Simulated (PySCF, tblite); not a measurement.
# C6H12O3S, a cluster of ions as drawn: infrared bands, interaction energy, NMR shifts and core binding energies, part 3 of 4

tblite 0.8.0 and PySCF 2.14.0. Atoms count from 0, parts from 1.

## 7. Counterpoise and decomposition: TPSSh-D3(BJ)/STO-3G

Job settings and geometry (Å):

```
{"job": {"kind": "inter", "xc": "TPSSh", "basis": "STO-3G", "disp": "d3bj"}, "charge": 0, "multiplicity": 1, "parts": [{"atoms": "0-13", "charge": 1, "multiplicity": 1}, {"atoms": "14-21", "charge": -1, "multiplicity": 1}]}
C      1.655660    -1.291383     0.611694
C      0.883383    -0.008748     0.602128
C     -0.308107     0.178834     0.040378
C     -0.983000     1.516614     0.088915
C     -1.060965    -0.893899    -0.690780
H      2.671273    -1.132005     0.236127
H      1.159334    -2.061107     0.018025
H      1.368138     0.808466     1.120639
H     -1.175575     1.871195    -0.922815
H     -0.375320     2.254218     0.606663
H     -1.944497     1.434362     0.595277
H     -0.611030    -1.072825    -1.666741
H     -2.094003    -0.593475    -0.845604
H     -1.046412    -1.829421    -0.135009
C     -0.328418    -1.249607     3.394409
S      0.584450    -2.568315     2.575846
O     -0.222593    -3.120490     1.527729
O      1.829448    -1.795351     1.936340
O      1.104303    -3.442639     3.573068
H     -0.676655    -0.559867     2.638218
H     -1.155989    -1.707659     3.918729
H      0.351309    -0.775419     4.087941
```

With the program's defaults for keys left out, this is: TPSSh-D3(BJ)/STO-3G interaction energy, counterpoise and uncorrected, gas phase.

Log:

```text
part 1, own basis, geometry of the cluster
coarse grid: 48152 points
cycle   1  E = -193.2938262758  dE =  5.437e-01  |g| = 2.600e-01  |ddm| = 4.502e+00
cycle   2  E = -193.1768898639  dE =  1.169e-01  |g| = 5.982e-01  |ddm| = 1.232e+00
cycle   3  E = -193.3028998674  dE = -1.260e-01  |g| = 2.093e-01  |ddm| = 1.107e+00
cycle   4  E = -193.3195571594  dE = -1.666e-02  |g| = 2.858e-02  |ddm| = 3.197e-01
cycle   5  E = -193.3197765200  dE = -2.194e-04  |g| = 1.111e-02  |ddm| = 4.719e-02
cycle   6  E = -193.3198168958  dE = -4.038e-05  |g| = 2.669e-03  |ddm| = 1.815e-02
cycle   7  E = -193.3198196124  dE = -2.717e-06  |g| = 7.025e-04  |ddm| = 3.362e-03
final grid: 104392 points
cycle   8  E = -193.3197094585  dE =  1.899e-06  |g| = 2.322e-03  |ddm| = 4.553e-03
cycle   9  E = -193.3196867774  dE =  2.268e-05  |g| = 7.940e-03  |ddm| = 1.499e-02
cycle  10  E = -193.3197115855  dE = -2.481e-05  |g| = 1.334e-04  |ddm| = 1.157e-02
cycle  11  E = -193.3197115913  dE = -5.746e-09  |g| = 1.735e-05  |ddm| = 1.897e-04
cycle  12  E = -193.3197115914  dE = -9.641e-11  |g| = 2.543e-06  |ddm| = 2.292e-05
converged SCF energy = -193.3197115914

part 2, own basis, geometry of the cluster
coarse grid: 34456 points
cycle   1  E = -654.7972701366  dE =  1.985e+00  |g| = 1.104e+00  |ddm| = 4.052e+00
cycle   2  E = -653.4205272989  dE =  1.377e+00  |g| = 2.233e+00  |ddm| = 5.880e+00
cycle   3  E = -654.8946884113  dE = -1.474e+00  |g| = 1.057e+00  |ddm| = 4.586e+00
cycle   4  E = -655.2628750962  dE = -3.682e-01  |g| = 2.268e-01  |ddm| = 2.017e+00
cycle   5  E = -655.2771003963  dE = -1.423e-02  |g| = 1.133e-01  |ddm| = 5.493e-01
cycle   6  E = -655.2815342843  dE = -4.434e-03  |g| = 1.573e-02  |ddm| = 2.059e-01
cycle   7  E = -655.2815352574  dE = -9.731e-07  |g| = 1.585e-02  |ddm| = 4.644e-02
cycle   8  E = -655.2816205666  dE = -8.531e-05  |g| = 6.517e-04  |ddm| = 2.611e-02
cycle   9  E = -655.2816207390  dE = -1.724e-07  |g| = 4.437e-05  |ddm| = 1.526e-03
final grid: 72696 points
cycle  10  E = -655.2814621671  dE = -2.019e-08  |g| = 1.710e-04  |ddm| = 9.911e-04
cycle  11  E = -655.2814621417  dE =  2.537e-08  |g| = 3.233e-04  |ddm| = 9.278e-04
cycle  12  E = -655.2814621776  dE = -3.597e-08  |g| = 3.109e-05  |ddm| = 5.790e-04
cycle  13  E = -655.2814621780  dE = -3.208e-10  |g| = 9.721e-06  |ddm| = 7.205e-05
converged SCF energy = -655.2814621780

part 1, own basis, relaxed alone
coarse grid: 48152 points
cycle   1  E = -193.3521912113  dE =  6.335e-01  |g| = 2.634e-01  |ddm| = 4.512e+00
cycle   2  E = -193.3327363314  dE =  1.945e-02  |g| = 3.570e-01  |ddm| = 7.507e-01
cycle   3  E = -193.3706259496  dE = -3.789e-02  |g| = 9.633e-02  |ddm| = 5.205e-01
cycle   4  E = -193.3741648119  dE = -3.539e-03  |g| = 2.241e-02  |ddm| = 1.622e-01
cycle   5  E = -193.3743156567  dE = -1.508e-04  |g| = 6.910e-03  |ddm| = 3.334e-02
cycle   6  E = -193.3743316883  dE = -1.603e-05  |g| = 5.918e-04  |ddm| = 9.914e-03
cycle   7  E = -193.3743318094  dE = -1.211e-07  |g| = 1.154e-04  |ddm| = 9.444e-04
final grid: 104392 points
cycle   8  E = -193.3742068811  dE = -1.288e-08  |g| = 2.234e-04  |ddm| = 7.555e-04
cycle   9  E = -193.3742068716  dE =  9.452e-09  |g| = 2.700e-04  |ddm| = 6.864e-04
cycle  10  E = -193.3742068935  dE = -2.190e-08  |g| = 1.143e-04  |ddm| = 4.982e-04
cycle  11  E = -193.3742068984  dE = -4.873e-09  |g| = 6.126e-06  |ddm| = 1.562e-04
cycle  12  E = -193.3742068984  dE = -1.262e-11  |g| = 8.215e-07  |ddm| = 8.412e-06
converged SCF energy = -193.3742068984

part 2, own basis, relaxed alone
coarse grid: 34456 points
cycle   1  E = -654.8453571298  dE =  1.986e+00  |g| = 1.084e+00  |ddm| = 4.070e+00
cycle   2  E = -654.5697136760  dE =  2.756e-01  |g| = 1.352e+00  |ddm| = 4.797e+00
cycle   3  E = -655.2631452319  dE = -6.934e-01  |g| = 3.234e-01  |ddm| = 3.373e+00
cycle   4  E = -655.2993690038  dE = -3.622e-02  |g| = 4.113e-02  |ddm| = 6.226e-01
cycle   5  E = -655.2999571534  dE = -5.881e-04  |g| = 7.297e-03  |ddm| = 8.293e-02
cycle   6  E = -655.2999785089  dE = -2.136e-05  |g| = 1.127e-03  |ddm| = 1.612e-02
cycle   7  E = -655.2999787443  dE = -2.354e-07  |g| = 7.654e-04  |ddm| = 2.936e-03
final grid: 72696 points
cycle   8  E = -655.2996455313  dE =  7.483e-07  |g| = 1.663e-03  |ddm| = 4.134e-03
cycle   9  E = -655.2996418562  dE =  3.675e-06  |g| = 3.643e-03  |ddm| = 8.830e-03
cycle  10  E = -655.2996464941  dE = -4.638e-06  |g| = 1.316e-04  |ddm| = 6.062e-03
cycle  11  E = -655.2996465001  dE = -5.964e-09  |g| = 1.683e-05  |ddm| = 2.690e-04
cycle  12  E = -655.2996465002  dE = -9.436e-11  |g| = 8.568e-07  |ddm| = 2.953e-05
converged SCF energy = -655.2996465002

cluster
final grid: 177088 points
cycle   1  E = -846.9458718400  dE =  1.619e+00  |g| = 1.658e+00  |ddm| = 4.672e+00
cycle   2  E = -826.2862226223  dE =  2.066e+01  |g| = 3.781e+00  |ddm| = 1.157e+01
cycle   3  E = -848.2154723410  dE = -2.193e+01  |g| = 1.432e+00  |ddm| = 1.132e+01
cycle   4  E = -848.9974995889  dE = -7.820e-01  |g| = 5.175e-01  |ddm| = 3.143e+00
cycle   5  E = -848.9854577932  dE =  1.204e-02  |g| = 6.121e-01  |ddm| = 1.674e+00
cycle   6  E = -849.0918903133  dE = -1.064e-01  |g| = 9.663e-02  |ddm| = 9.712e-01
cycle   7  E = -849.0936431239  dE = -1.753e-03  |g| = 5.982e-02  |ddm| = 2.265e-01
cycle   8  E = -849.0946696962  dE = -1.027e-03  |g| = 2.875e-02  |ddm| = 9.949e-02
cycle   9  E = -849.0949083910  dE = -2.387e-04  |g| = 1.487e-02  |ddm| = 3.844e-02
cycle  10  E = -849.0949692535  dE = -6.086e-05  |g| = 9.171e-03  |ddm| = 3.115e-02
cycle  11  E = -849.0949963012  dE = -2.705e-05  |g| = 1.865e-03  |ddm| = 1.549e-02
cycle  12  E = -849.0949974598  dE = -1.159e-06  |g| = 1.847e-04  |ddm| = 3.109e-03
cycle  13  E = -849.0949974670  dE = -7.228e-09  |g| = 1.089e-04  |ddm| = 4.205e-04
cycle  14  E = -849.0949974708  dE = -3.776e-09  |g| = 3.675e-06  |ddm| = 1.802e-04
cycle  15  E = -849.0949974708  dE = -7.503e-12  |g| = 1.077e-06  |ddm| = 7.771e-06
converged SCF energy = -849.0949974708

part 1 in the basis of the cluster
final grid: 177088 points
cycle   1  E = -193.3224616621  dE = -2.771e-03  |g| = 9.977e-03  |ddm| = 8.532e-02
cycle   2  E = -193.3221441873  dE =  3.175e-04  |g| = 3.038e-02  |ddm| = 5.715e-02
cycle   3  E = -193.3225015366  dE = -3.573e-04  |g| = 1.945e-03  |ddm| = 4.484e-02
cycle   4  E = -193.3225026973  dE = -1.161e-06  |g| = 9.172e-04  |ddm| = 4.251e-03
cycle   5  E = -193.3225029790  dE = -2.817e-07  |g| = 2.564e-04  |ddm| = 1.582e-03
cycle   6  E = -193.3225030000  dE = -2.104e-08  |g| = 6.000e-05  |ddm| = 3.423e-04
cycle   7  E = -193.3225030016  dE = -1.522e-09  |g| = 1.017e-05  |ddm| = 9.624e-05
cycle   8  E = -193.3225030016  dE = -3.223e-11  |g| = 8.747e-07  |ddm| = 1.388e-05
converged SCF energy = -193.3225030016

part 2 in the basis of the cluster
final grid: 177088 points
cycle   1  E = -655.3559438838  dE = -7.448e-02  |g| = 1.345e-01  |ddm| = 8.532e-01
cycle   2  E = -655.3398432142  dE =  1.610e-02  |g| = 2.489e-01  |ddm| = 6.008e-01
cycle   3  E = -655.3615626804  dE = -2.172e-02  |g| = 3.067e-02  |ddm| = 4.328e-01
cycle   4  E = -655.3618177516  dE = -2.551e-04  |g| = 1.642e-02  |ddm| = 7.241e-02
cycle   5  E = -655.3619076213  dE = -8.987e-05  |g| = 2.728e-03  |ddm| = 2.945e-02
cycle   6  E = -655.3619087985  dE = -1.177e-06  |g| = 2.067e-03  |ddm| = 7.501e-03
cycle   7  E = -655.3619101967  dE = -1.398e-06  |g| = 1.996e-04  |ddm| = 3.441e-03
cycle   8  E = -655.3619102108  dE = -1.409e-08  |g| = 3.930e-05  |ddm| = 4.235e-04
cycle   9  E = -655.3619102114  dE = -5.757e-10  |g| = 2.620e-06  |ddm| = 7.281e-05
converged SCF energy = -655.3619102114

Interaction energy (kcal/mol)
  counterpoise     -263.174
  uncorrected      -315.422
  dispersion part    -5.529
  deformation        45.588
  binding          -217.586

Decomposition of the uncorrected value (kcal/mol)
  electrostatic    -202.670
  Pauli             225.617
  orbital          -332.841
  dispersion         -5.529

Charge of each part in the cluster: 0.442 -0.442
```

Wall time 63 s (1 thread of Arm Neoverse N1, shared host); peak memory 0.57 GiB.

A minimal basis is unusable here, so the run is left out of the summary.

## 8. Shielding tensors: PBE/def2-SVP

The job, as its differences from that of step 7:

```diff
@@ -1,2 +1,2 @@
-{"job": {"kind": "inter", "xc": "TPSSh", "basis": "STO-3G", "disp": "d3bj"}, "charge": 0, "multiplicity": 1, "parts": [{"atoms": "0-13", "charge": 1, "multiplicity": 1}, {"atoms": "14-21", "charge": -1, "multiplicity": 1}]}
+{"job": {"kind": "nmr", "xc": "PBE", "basis": "def2-SVP", "pop": false, "grid": 3, "scf": {"guess": "atom"}}, "charge": 0, "multiplicity": 1, "parts": [{"atoms": "0-13", "charge": 1, "multiplicity": 1}, {"atoms": "14-21", "charge": -1, "multiplicity": 1}]}
 C      1.655660    -1.291383     0.611694
```

Method: GIAO PBE/def2-SVP NMR shielding, non-relativistic, gas phase.

Log:

```text
final grid: 263536 points
cycle   1  E = -857.5038809528  dE =  3.306e+00  |g| = 2.020e+00  |ddm| = 5.540e+00
cycle   2  E = -855.7017686950  dE =  1.802e+00  |g| = 3.521e+00  |ddm| = 6.479e+00
cycle   3  E = -858.2991039630  dE = -2.597e+00  |g| = 7.942e-01  |ddm| = 5.182e+00
cycle   4  E = -858.4260263407  dE = -1.269e-01  |g| = 2.778e-01  |ddm| = 1.051e+00
cycle   5  E = -858.4378572538  dE = -1.183e-02  |g| = 1.457e-01  |ddm| = 3.587e-01
cycle   6  E = -858.4424253298  dE = -4.568e-03  |g| = 3.950e-02  |ddm| = 1.718e-01
cycle   7  E = -858.4427863036  dE = -3.610e-04  |g| = 1.361e-02  |ddm| = 5.620e-02
cycle   8  E = -858.4428228834  dE = -3.658e-05  |g| = 5.274e-03  |ddm| = 1.579e-02
cycle   9  E = -858.4428280781  dE = -5.195e-06  |g| = 1.569e-03  |ddm| = 6.545e-03
cycle  10  E = -858.4428284611  dE = -3.830e-07  |g| = 8.759e-04  |ddm| = 2.261e-03
cycle  11  E = -858.4428285567  dE = -9.560e-08  |g| = 5.565e-04  |ddm| = 1.261e-03
cycle  12  E = -858.4428286278  dE = -7.105e-08  |g| = 6.222e-05  |ddm| = 6.163e-04
cycle  13  E = -858.4428286282  dE = -4.466e-10  |g| = 5.000e-05  |ddm| = 9.159e-05
cycle  14  E = -858.4428286288  dE = -5.682e-10  |g| = 2.478e-06  |ddm| = 4.677e-05
converged SCF energy = -858.4428286288

GIAO shielding tensors (ppm)
atom      isotropic    diamagn.    paramagn.     s11        s22        s33       span
  0 C      129.161     255.779    -126.619    100.243    117.632    169.606     69.363
  1 C       74.263     259.566    -185.303    -13.688     91.381    145.095    158.783
  2 C       50.837     258.008    -207.170    -46.043     32.919    165.635    211.678
  3 C      163.707     250.163     -86.456    141.655    158.237    191.228     49.573
  4 C      174.848     252.999     -78.152    165.035    167.456    192.052     27.018
  5 H       27.334      31.281      -3.946     22.842     26.824     32.337      9.494
  6 H       26.572      37.084     -10.512     24.037     26.373     29.306      5.269
  7 H       26.264      38.095     -11.831     23.169     26.689     28.935      5.766
  8 H       29.771      31.517      -1.746     26.243     28.118     34.951      8.708
  9 H       30.097      33.179      -3.082     26.341     29.205     34.745      8.404
 10 H       29.874      31.327      -1.453     27.031     28.358     34.232      7.201
 11 H       29.989      33.185      -3.196     26.166     27.954     35.847      9.681
 12 H       30.662      32.555      -1.892     26.802     30.137     35.049      8.247
 13 H       28.340      34.406      -6.066     22.259     28.050     34.712     12.452
 14 C      147.567     249.400    -101.833    120.987    129.429    192.285     71.298
 15 S      269.461    1047.015    -777.554    124.583    244.190    439.609    315.026
 16 O      122.094     401.893    -279.799     91.646    121.448    153.188     61.542
 17 O      151.690     401.611    -249.922     45.740    136.094    273.236    227.497
 18 O      115.450     382.172    -266.722     76.673    108.362    161.313     84.640
 19 H       28.888      35.629      -6.741     23.948     29.405     33.310      9.361
 20 H       29.103      26.918       2.185     26.100     27.245     33.964      7.864
 21 H       29.269      29.037       0.233     26.486     27.211     34.111      7.626

== part 1 alone, relaxed ==
final grid: 158864 points
cycle   1  E = -194.8892618357  dE =  1.379e+00  |g| = 1.100e+00  |ddm| = 4.149e+00
cycle   2  E = -194.6836501183  dE =  2.056e-01  |g| = 1.350e+00  |ddm| = 2.427e+00
cycle   3  E = -195.2153488580  dE = -5.317e-01  |g| = 8.202e-02  |ddm| = 1.620e+00
cycle   4  E = -195.2162286321  dE = -8.798e-04  |g| = 6.655e-02  |ddm| = 2.103e-01
cycle   5  E = -195.2174643641  dE = -1.236e-03  |g| = 1.468e-02  |ddm| = 8.104e-02
cycle   6  E = -195.2174714251  dE = -7.061e-06  |g| = 1.353e-02  |ddm| = 2.650e-02
cycle   7  E = -195.2175270094  dE = -5.558e-05  |g| = 1.885e-03  |ddm| = 1.429e-02
cycle   8  E = -195.2175279710  dE = -9.617e-07  |g| = 9.613e-04  |ddm| = 3.080e-03
cycle   9  E = -195.2175282271  dE = -2.561e-07  |g| = 1.114e-04  |ddm| = 9.407e-04
cycle  10  E = -195.2175282313  dE = -4.254e-09  |g| = 1.566e-05  |ddm| = 2.086e-04
cycle  11  E = -195.2175282314  dE = -8.964e-11  |g| = 3.495e-06  |ddm| = 3.136e-05
converged SCF energy = -195.2175282314

GIAO shielding tensors (ppm)
atom      isotropic    diamagn.    paramagn.     s11        s22        s33       span
  0 C       20.577     254.215    -233.638    -79.103    -41.472    182.307    261.410
  1 C       50.386     252.415    -202.029    -42.867     33.820    160.205    203.072
  2 C      -63.679     258.891    -322.570   -206.462   -149.812    165.237    371.700
  3 C      148.108     250.048    -101.940    122.176    153.157    168.991     46.815
  4 C      157.045     251.889     -94.844    124.180    169.861    177.093     52.913
  5 H       23.386      27.682      -4.296     19.642     23.887     26.629      6.987
  6 H       23.004      32.276      -9.272     17.797     23.736     27.478      9.682
  7 H       23.655      31.894      -8.239     20.381     22.322     28.261      7.881
  8 H       27.905      27.874       0.031     24.692     26.485     32.536      7.844
  9 H       27.919      28.791      -0.872     24.547     26.955     32.253      7.706
 10 H       28.069      29.166      -1.096     24.668     28.730     30.810      6.142
 11 H       27.859      32.049      -4.190     23.684     27.742     32.150      8.467
 12 H       27.959      28.978      -1.020     24.286     27.848     31.742      7.456
 13 H       28.285      28.448      -0.162     24.683     26.619     33.554      8.870

== part 2 alone, relaxed ==
final grid: 104672 points
cycle   1  E = -662.3660893167  dE =  1.838e+00  |g| = 1.789e+00  |ddm| = 3.508e+00
cycle   2  E = -661.0393720188  dE =  1.327e+00  |g| = 3.131e+00  |ddm| = 5.865e+00
cycle   3  E = -662.9343398560  dE = -1.895e+00  |g| = 4.619e-01  |ddm| = 4.680e+00
cycle   4  E = -662.9805391395  dE = -4.620e-02  |g| = 1.728e-01  |ddm| = 6.754e-01
cycle   5  E = -662.9873315805  dE = -6.792e-03  |g| = 5.329e-02  |ddm| = 1.968e-01
cycle   6  E = -662.9879845135  dE = -6.529e-04  |g| = 6.733e-03  |ddm| = 7.427e-02
cycle   7  E = -662.9879977953  dE = -1.328e-05  |g| = 8.018e-04  |ddm| = 1.394e-02
cycle   8  E = -662.9879979322  dE = -1.369e-07  |g| = 3.555e-04  |ddm| = 1.100e-03
cycle   9  E = -662.9879979461  dE = -1.389e-08  |g| = 2.377e-04  |ddm| = 5.534e-04
cycle  10  E = -662.9879979571  dE = -1.105e-08  |g| = 1.013e-05  |ddm| = 2.337e-04
cycle  11  E = -662.9879979572  dE = -3.183e-11  |g| = 2.502e-06  |ddm| = 2.157e-05
converged SCF energy = -662.9879979572

GIAO shielding tensors (ppm)
atom      isotropic    diamagn.    paramagn.     s11        s22        s33       span
  0 C      148.120     249.357    -101.237    126.713    126.737    190.911     64.198
  1 S      267.468    1048.877    -781.409    119.556    341.355    341.492    221.936
  2 O      118.678     399.171    -280.493     82.687    107.044    166.305     83.618
  3 O      118.656     399.174    -280.517     82.637    107.031    166.301     83.664
  4 O      118.667     399.167    -280.500     82.601    107.035    166.365     83.764
  5 H       30.058      31.997      -1.939     27.686     28.526     33.961      6.275
  6 H       30.060      31.998      -1.938     27.688     28.525     33.966      6.278
  7 H       30.060      31.998      -1.939     27.688     28.527     33.964      6.275
```

Run time: 2.7 min. Hardware: 1 thread of Arm Neoverse N1, shared host; peak memory 0.81 GiB.

In short: δ C2 141.3, C1 117.9, C0 63.0, C14 44.6, H7 5.42, H6 5.11 ppm.

## 9. Counterpoise and decomposition: PW6B95/6-31G

The job, as its differences from that of step 8:

```diff
@@ -1,2 +1,2 @@
-{"job": {"kind": "nmr", "xc": "PBE", "basis": "def2-SVP", "pop": false, "grid": 3, "scf": {"guess": "atom"}}, "charge": 0, "multiplicity": 1, "parts": [{"atoms": "0-13", "charge": 1, "multiplicity": 1}, {"atoms": "14-21", "charge": -1, "multiplicity": 1}]}
+{"job": {"kind": "inter", "xc": "PW6B95", "basis": "6-31G", "disp": "d3bj", "scf": {"max_cycle": 73}, "iso": false}, "charge": 0, "multiplicity": 2, "parts": [{"atoms": "0-13", "charge": 1, "multiplicity": 1}, {"atoms": "14-21", "charge": -1, "multiplicity": 1}]}
 C      1.655660    -1.291383     0.611694
```

With the program's defaults for keys left out, this is: PW6B95/6-31G.

Log:

```text
RuntimeError: Electron number 88 and spin 1 are not consistent
Note mol.spin = 2S = Nalpha - Nbeta, not 2S+1
```

Wall time 21 s (1 thread of Arm Neoverse N1, shared host); peak memory 0.52 GiB.

**What went wrong.** Charge and multiplicity don't fit the number of electrons: an even count needs an odd multiplicity, and the reverse. Cure: mend the charge or the multiplicity.

(Part 3 of 4 ends here.)
